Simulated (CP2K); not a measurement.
**CH6OSn (SMILES [CH3][SnH2][OH]): PM6**

What is the energy change on altering one bond length of CH6OSn at PM6? 

The calculation is run with CP2K 2026.2.

2 further runs of the same task are left out: 2 set aside as unsound or not needed.

### 1 The structure to begin with

CH6OSn: 9 atoms, total charge 0, spin state singlet. As SMILES, `[CH3][SnH2][OH]`. Geometry: a GFN2-xTB relaxation, a rough one for these elements and not checked as a minimum. This is one conformer, not always the lowest.

Bond lengths: C1–Sn2 2.159 Å, Sn2–O3 1.957 Å, C1–H4 1.085 Å, C1–H5 1.083 Å, C1–H6 1.086 Å, Sn2–H7 1.688 Å, Sn2–H8 1.666 Å, O3–H9 0.954 Å. Some angles: C1–Sn2–O3 108.1°, C1–Sn2–H7 114.2°, C1–Sn2–H8 116.6°, O3–Sn2–H7 107.1°, O3–Sn2–H8 99.7°, Sn2–C1–H4 109.2°, Sn2–C1–H5 111.0°, Sn2–C1–H6 109.9°, Sn2–O3–H9 117.5°, H7–Sn2–H8 109.6°.

### 2 A single-point energy at PM6

Input file run.inp:

```
&GLOBAL
  PROJECT_NAME run
  RUN_TYPE ENERGY
  PRINT_LEVEL MEDIUM
&END GLOBAL
&FORCE_EVAL
  METHOD QUICKSTEP
  &DFT
    CHARGE 0
    MULTIPLICITY 1
    ! Quickstep
    &QS
      METHOD PM6
      EPS_DEFAULT 1.0E-10
      &SE
        &COULOMB
          CUTOFF [angstrom] 50
          RC_RANGE [angstrom] 0
        &END COULOMB
        &EXCHANGE
          CUTOFF [angstrom] 50
          RC_RANGE [angstrom] 0
        &END EXCHANGE
      &END SE
    &END QS
    &POISSON
      PERIODIC NONE
      POISSON_SOLVER ANALYTIC
    &END POISSON
    &SCF
      SCF_GUESS ATOMIC
      EPS_SCF 1.0E-06
      MAX_SCF 80
      ADDED_MOS 8
      &DIAGONALIZATION
        ALGORITHM STANDARD
      &END DIAGONALIZATION
      &MIXING
        METHOD DIRECT_P_MIXING
        ALPHA 0.4
      &END MIXING
    &END SCF
    ! extra output
    &PRINT
      &MOMENTS
        PERIODIC F
        REFERENCE COM
        MAX_MOMENT 1
      &END MOMENTS
      &MO ON
        ENERGIES T
        OCCUPATION_NUMBERS T
        NDIGITS 6
        &EACH
          QS_SCF 0
        &END EACH
        ADD_LAST NUMERIC
      &END MO
      &HIRSHFELD OFF
      &END HIRSHFELD
    &END PRINT
  &END DFT
  ! structure
  &SUBSYS
    &CELL
      ABC [angstrom] 11.7 12 11.8
      PERIODIC NONE
    &END CELL
    &COORD
      C     -0.658070     1.111080    -0.476590
      Sn     0.419410    -0.746800    -0.258360
      O      0.355350    -1.269730     1.626330
      H     -1.670960     0.981630    -0.108950
      H     -0.696410     1.418740    -1.513820
      H     -0.171100     1.890330     0.101830
      H      2.048020    -0.659040    -0.695250
      H     -0.272260    -2.096360    -0.946990
      H      0.646020    -0.629850     2.271810
    &END COORD
    &TOPOLOGY
      &CENTER_COORDINATES
      &END CENTER_COORDINATES
    &END TOPOLOGY
  &END SUBSYS
&END FORCE_EVAL
```

Command:

```console
$ OMP_NUM_THREADS=1 cp2k.psmp -i run.inp > run.out 2>&1
```

What it wrote:

```text
CP2K| version string:                                       CP2K version 2026.2
[...]
 GLOBAL| Method name                                                        CP2K
[...]
 GLOBAL| Run type                                                         ENERGY
[...]
                             - Atoms:                                          9
[...]
                             - Spherical basis functions:                     18
[...]
 Number of electrons:                                                         20
[...]
     1 P_Mix/Diag. 0.40E+00    0.0     0.79873992       -16.0511282148 -1.61E+01
[...]
    16 DIIS/Diag.  0.99E-07    0.0     0.00000022       -20.9023085505 -7.38E-12
  *** SCF run converged in    16 steps ***
  Core-core repulsion energy [eV]:                            907.55232145976390
  Core Hamiltonian energy [eV]:                              -941.56344828015699
  Two-electron integral energy [eV]:                        -1069.53922927291615
  Electronic energy [eV]:                                   -1476.33306291661506
  Total energy [eV]:                                         -568.78074145685116
  Atomic reference energy [eV]:                               567.83019952456323
  Heat of formation [kcal/mol]:                               -21.92001943247077
[...]
 SE_DIPOLE| Moment [Debye]         -0.75939600      -1.74680690       1.99289904
 SE_DIPOLE| Derivative [a.u.]       0.00000000       0.00000000       0.00000000
 ENERGY| Total FORCE_EVAL ( QS ) energy [hartree]            -20.902308550537366
[...]
```

Wall time 1.1 s (1 thread of Intel Xeon 6975P-C (Granite Rapids), shared host); peak memory 0.18 GiB.

### 3 The distorted shape, same level

Input file molecule.inp:

```
&GLOBAL
    PROJECT_NAME molecule
    RUN_TYPE ENERGY
    PRINT_LEVEL MEDIUM
&END GLOBAL

&FORCE_EVAL
    METHOD QS
    &DFT
        CHARGE 0
        MULTIPLICITY 1
        &QS
            METHOD PM6
            EPS_DEFAULT 1.0E-10
            &SE
                &COULOMB
                    CUTOFF [angstrom] 50
                    RC_RANGE [angstrom] 0
                &END COULOMB
                &EXCHANGE
                    CUTOFF [angstrom] 50
                    RC_RANGE [angstrom] 0
                &END EXCHANGE
            &END SE
        &END QS
        &POISSON
            PERIODIC NONE
            POISSON_SOLVER ANALYTIC
        &END POISSON
        &SCF
            SCF_GUESS ATOMIC
            EPS_SCF 1.0E-06
            MAX_SCF 80
            ADDED_MOS 8
            &DIAGONALIZATION
                ALGORITHM STANDARD
            &END DIAGONALIZATION
            &MIXING
                METHOD DIRECT_P_MIXING
                ALPHA 0.4
            &END MIXING
        &END SCF
        &PRINT
            &MOMENTS
                PERIODIC F
                REFERENCE COM
                MAX_MOMENT 1
            &END MOMENTS
            &MO ON
                ENERGIES T
                OCCUPATION_NUMBERS T
                NDIGITS 6
                &EACH
                    QS_SCF 0
                &END EACH
                ADD_LAST NUMERIC
            &END MO
            &HIRSHFELD OFF
            &END HIRSHFELD
        &END PRINT
    &END DFT
    &SUBSYS
        &CELL
            ABC [angstrom] 11.7 12 11.6
            PERIODIC NONE
        &END CELL
        &COORD
            C     -0.664478     1.058775    -0.288076
            Sn     0.413002    -0.799105    -0.069846
            O      0.355350    -1.269730     1.626330
            H     -1.677368     0.929325     0.079564
            H     -0.702818     1.366435    -1.325306
            H     -0.177508     1.838025     0.290344
            H      2.041612    -0.711345    -0.506736
            H     -0.278668    -2.148665    -0.758476
            H      0.646020    -0.629850     2.271810
        &END COORD
        &TOPOLOGY
            &CENTER_COORDINATES
            &END CENTER_COORDINATES
        &END TOPOLOGY
    &END SUBSYS
&END FORCE_EVAL
```

Command:

```console
$ OMP_NUM_THREADS=1 cp2k.psmp -i molecule.inp -o molecule.out
```

What it wrote:

```text
CP2K| version string:                                       CP2K version 2026.2
[...]
 GLOBAL| Method name                                                        CP2K
[...]
 GLOBAL| Run type                                                         ENERGY
[...]
                             - Atoms:                                          9
[...]
                             - Spherical basis functions:                     18
[...]
 Number of electrons:                                                         20
[...]
     1 P_Mix/Diag. 0.40E+00    0.0     0.80126303       -15.9502918043 -1.60E+01
[...]
    16 DIIS/Diag.  0.12E-06    0.0     0.00000024       -20.8852237942 -5.29E-12
  *** SCF run converged in    16 steps ***
  Core-core repulsion energy [eV]:                            931.57557281715935
  Core Hamiltonian energy [eV]:                              -942.53971889258003
  Two-electron integral energy [eV]:                        -1114.70339103627475
  Electronic energy [eV]:                                   -1499.89141441071729
  Total energy [eV]:                                         -568.31584159355805
  Atomic reference energy [eV]:                               567.83019952456323
  Heat of formation [kcal/mol]:                               -11.19917304854581
[...]
 SE_DIPOLE| Moment [Debye]         -0.77512273      -1.46735576       1.12427876
 SE_DIPOLE| Derivative [a.u.]       0.00000000       0.00000000       0.00000000
 ENERGY| Total FORCE_EVAL ( QS ) energy [hartree]            -20.885223794181577
[...]
```

It took 1 s on 1 thread of Intel Xeon 6975P-C (Granite Rapids), shared host; peak memory 0.18 GiB.

### 4 Outcome

At PM6:

| quantity | value |
| --- | --- |
| first shape: total energy | -20.90231 Eh |
| first shape: dipole moment | 2.76 D |
| first shape: HOMO energy | -10.33 eV |
| first shape: LUMO energy | 1.17 eV |
| first shape: HOMO–LUMO gap | 11.50 eV |
| first shape: heat of formation | -21.9 kcal/mol |
| distorted shape: total energy | -20.88522 Eh |
| distorted shape: dipole moment | 2.00 D |
| distorted shape: HOMO energy | -10.25 eV |
| distorted shape: LUMO energy | 1.53 eV |
| distorted shape: HOMO–LUMO gap | 11.79 eV |
| distorted shape: heat of formation | -11.2 kcal/mol |
| energy change with the Sn2–O3 bond shortened from 1.957 to 1.761 Å | 0.465 eV |

With the Sn2–O3 bond shortened from 1.957 to 1.761 Å the energy rises by 0.46 eV (44.9 kJ/mol). The first shape isn't relaxed at this level, so the change isn't measured from a minimum.
